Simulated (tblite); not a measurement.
**Si2H4BrClO (SMILES O[Si]([SiH3])(Cl)Br) at GFN1-xTB**

Aim: the vertical singlet–triplet gap of Si2H4BrClO at GFN1-xTB, from 2 runs. The job is set up through a Python script.

The calculation is run with tblite 0.8.0.

32 further runs of the same task are left out: 32 set aside as unsound or not needed.

**1. The structure to begin with**

Si2H4BrClO has 9 atoms, charge 0, and is taken as a singlet. As SMILES, `O[Si]([SiH3])(Cl)Br`. Geometry: relaxed at PBE0-D4/def2-TZVP. This is one conformer, not always the lowest.

Bond lengths: O1–Si2 1.628 Å, Si2–Si3 2.329 Å, Si2–Cl4 2.056 Å, Si2–Br5 2.225 Å, O1–H6 0.960 Å, Si3–H7 1.484 Å, Si3–H8 1.485 Å, Si3–H9 1.484 Å. Some angles: O1–Si2–Si3 109.2°, O1–Si2–Cl4 110.2°, O1–Si2–Br5 110.0°, Si3–Si2–Cl4 110.7°, Si3–Si2–Br5 110.3°, Cl4–Si2–Br5 106.5°, Si2–O1–H6 119.0°, Si2–Si3–H7 107.8°, Si2–Si3–H8 109.4°, Si2–Si3–H9 109.2°.

**2. Energy and forces at GFN1-xTB**

File script.py:

```python
import json
import numpy as np
from tblite.interface import Calculator

symbols = ["O", "Si", "Si", "Cl", "Br", "H", "H", "H", "H"]
numbers = np.array([8, 14, 14, 17, 35, 1, 1, 1, 1])
positions = np.array([  # bohr
    [-3.550795, -0.844141, 0.299333],
    [-0.953934, 0.658192, 0.982469],
    [2.323418, -0.907446, -1.502899],
    [-0.126045, 0.252089, 4.755874],
    [-1.458680, 4.778550, 0.309915],
    [-5.086576, -0.374166, 1.143473],
    [4.657797, 0.490195, -0.822031],
    [2.656577, -3.646416, -0.990594],
    [1.705478, -0.494352, -4.207853],
])

xtb = Calculator("GFN1-xTB", numbers, positions, charge=0, uhf=0)
xtb.set("verbosity", 0)
xtb.set("accuracy", 0.1)
xtb.add("spin-polarization", 1.0)
res = xtb.singlepoint()

print(f"Total energy: {res.get('energy'):.8f} Eh")
eps = np.atleast_2d(res.get("orbital-energies")) * 27.211386
occ = np.atleast_2d(res.get("orbital-occupations"))
filled = occ.sum(axis=0) if eps.shape[0] == 1 else occ[0]
homo = np.nonzero(filled > 0.5)[0].max()
print(f"HOMO {eps[0, homo]:.4f} eV")
if homo + 1 < eps.shape[1]:
    print(f"LUMO {eps[0, homo + 1]:.4f} eV, gap {eps[0, homo + 1] - eps[0, homo]:.4f} eV")
mu = res.get("dipole") * 2.541746
print(f"|mu|: {np.linalg.norm(mu):.4f} D, components " + " ".join(f"{c:.4f}" for c in mu))
q = res.get("charges")
g = res.get("gradient")
print("atom     charge      dE/dx        dE/dy        dE/dz   (Eh/bohr)")
for i, s in enumerate(symbols):
    print(f"{s:<2}{i + 1:<3} {q[i]:9.4f} {g[i, 0]:12.7f} {g[i, 1]:12.7f} {g[i, 2]:12.7f}")
print(f"gradient norm {np.linalg.norm(g):.6f} Eh/bohr")
out = {k: np.asarray(res.get(k)).tolist() for k in ("energy", "gradient", "charges", "dipole", "orbital-energies", "orbital-occupations")}
out.update(symbols=symbols, positions=(positions * 0.529177210903).tolist())
json.dump(out, open("results.json", "w"))
```

Run with:

```
$ python script.py
```

The log of the run:

```text
Total energy: -18.88969440 Eh
HOMO -11.0946 eV
LUMO -6.0934 eV, gap 5.0012 eV
|mu|: 1.7646 D, components -1.6573 -0.5933 -0.1226
atom     charge      dE/dx        dE/dy        dE/dz   (Eh/bohr)
O 1     -0.5163    0.0081094   -0.0083853   -0.0099166
Si2      0.4021   -0.0130367    0.0152600   -0.0048685
Si3      0.2135    0.0058573   -0.0007416   -0.0029004
Cl4     -0.1553    0.0007741    0.0010656    0.0002836
Br5     -0.0916    0.0028954   -0.0196586    0.0041542
H 6      0.3665    0.0037063    0.0094337    0.0074188
H 7     -0.0769    0.0034256    0.0070467    0.0060446
H 8     -0.0703   -0.0042479   -0.0076174    0.0057225
H 9     -0.0716   -0.0074834    0.0035969   -0.0059383
gradient norm 0.039835 Eh/bohr
```

It took 0.79 s on 1 thread of Intel Xeon at 2.50GHz (Skylake/Cascade Lake), shared host; peak memory 0.067 GiB.

**3. The triplet, same level**

File run.py:

```python
# GFN1-xTB energy and gradient
import json
import numpy as np
from tblite.interface import Calculator

symbols = ["O", "Si", "Si", "Cl", "Br", "H", "H", "H", "H"]
numbers = np.array([8, 14, 14, 17, 35, 1, 1, 1, 1])
positions = np.array([  # bohr
    [-3.550795, -0.844141, 0.299333],
    [-0.953934, 0.658192, 0.982469],
    [2.323418, -0.907446, -1.502899],
    [-0.126045, 0.252089, 4.755874],
    [-1.458680, 4.778550, 0.309915],
    [-5.086576, -0.374166, 1.143473],
    [4.657797, 0.490195, -0.822031],
    [2.656577, -3.646416, -0.990594],
    [1.705478, -0.494352, -4.207853],
])

calc = Calculator("GFN1-xTB", numbers, positions, charge=0, uhf=2)
calc.set("verbosity", 0)
calc.set("accuracy", 0.1)
calc.add("spin-polarization", 1.0)
sp = calc.singlepoint()

print(f"total energy: {sp.get('energy'):.8f} Eh")
eps = np.atleast_2d(sp.get("orbital-energies")) * 27.211386
occ = np.atleast_2d(sp.get("orbital-occupations"))
filled = occ.sum(axis=0) if eps.shape[0] == 1 else occ[0]
homo = np.nonzero(filled > 0.5)[0].max()
print(f"HOMO {eps[0, homo]:.4f} eV")
if homo + 1 < eps.shape[1]:
    print(f"LUMO {eps[0, homo + 1]:.4f} eV, gap {eps[0, homo + 1] - eps[0, homo]:.4f} eV")
mu = sp.get("dipole") * 2.541746
print(f"|mu|: {np.linalg.norm(mu):.4f} D, components " + " ".join(f"{c:.4f}" for c in mu))
q = sp.get("charges")
g = sp.get("gradient")
print("atom     charge      dE/dx        dE/dy        dE/dz   (Eh/bohr)")
for i, s in enumerate(symbols):
    print(f"{s:<2}{i + 1:<3} {q[i]:9.4f} {g[i, 0]:12.7f} {g[i, 1]:12.7f} {g[i, 2]:12.7f}")
print(f"gradient norm {np.linalg.norm(g):.6f} Eh/bohr")
out = {k: np.asarray(sp.get(k)).tolist() for k in ("energy", "gradient", "charges", "dipole", "orbital-energies", "orbital-occupations")}
out.update(symbols=symbols, positions=(positions * 0.529177210903).tolist())
json.dump(out, open("results.json", "w"))
```

Run with:

```
$ python run.py
```

The log of the run:

```text
total energy: -18.71037564 Eh
HOMO -5.8309 eV
LUMO -5.7623 eV, gap 0.0687 eV
|mu|: 1.8603 D, components -1.6677 -0.7886 0.2399
atom     charge      dE/dx        dE/dy        dE/dz   (Eh/bohr)
O 1     -0.5183    0.0161690   -0.0085279   -0.0095220
Si2      0.4058   -0.0333532    0.0262714    0.0045102
Si3      0.1858    0.0102860   -0.0008560   -0.0024600
Cl4     -0.1326    0.0006325    0.0009365   -0.0040480
Br5     -0.0914    0.0141665   -0.0373002    0.0027547
H 6      0.3620    0.0044117    0.0076400    0.0079615
H 7     -0.0762   -0.0003481    0.0064054   -0.0000244
H 8     -0.0702   -0.0102012    0.0014822    0.0060772
H 9     -0.0649   -0.0017632    0.0039486   -0.0052492
gradient norm 0.065950 Eh/bohr
```

It took 0.56 s on 1 thread of Intel Xeon at 2.50GHz (Skylake/Cascade Lake), shared host; peak memory 0.067 GiB.

**4. Outcome**

Level: GFN1-xTB.

```
                                        quantity         value
                           singlet: total energy  -18.88969 Eh
                          singlet: dipole moment        1.76 D
                            singlet: HOMO energy     -11.09 eV
                            singlet: LUMO energy      -6.09 eV
                          singlet: HOMO–LUMO gap       5.00 eV
               singlet: largest force on an atom    1.062 eV/Å
                           triplet: total energy  -18.71038 Eh
                          triplet: dipole moment        1.86 D
  triplet: HOMO energy (as the program lists it)      -5.83 eV
  triplet: LUMO energy (as the program lists it)      -5.76 eV
               triplet: largest force on an atom    2.196 eV/Å
vertical energy of the triplet above the singlet      4.880 eV
```

**Reading.** At this shape the triplet lies 4.88 eV (113 kcal/mol) above the singlet. The largest force (singlet) is 1.06 eV/Å: the shape isn't a stationary point for this species at this level. Mulliken charges (singlet) run from -0.52 on O1 to +0.40 on Si2.
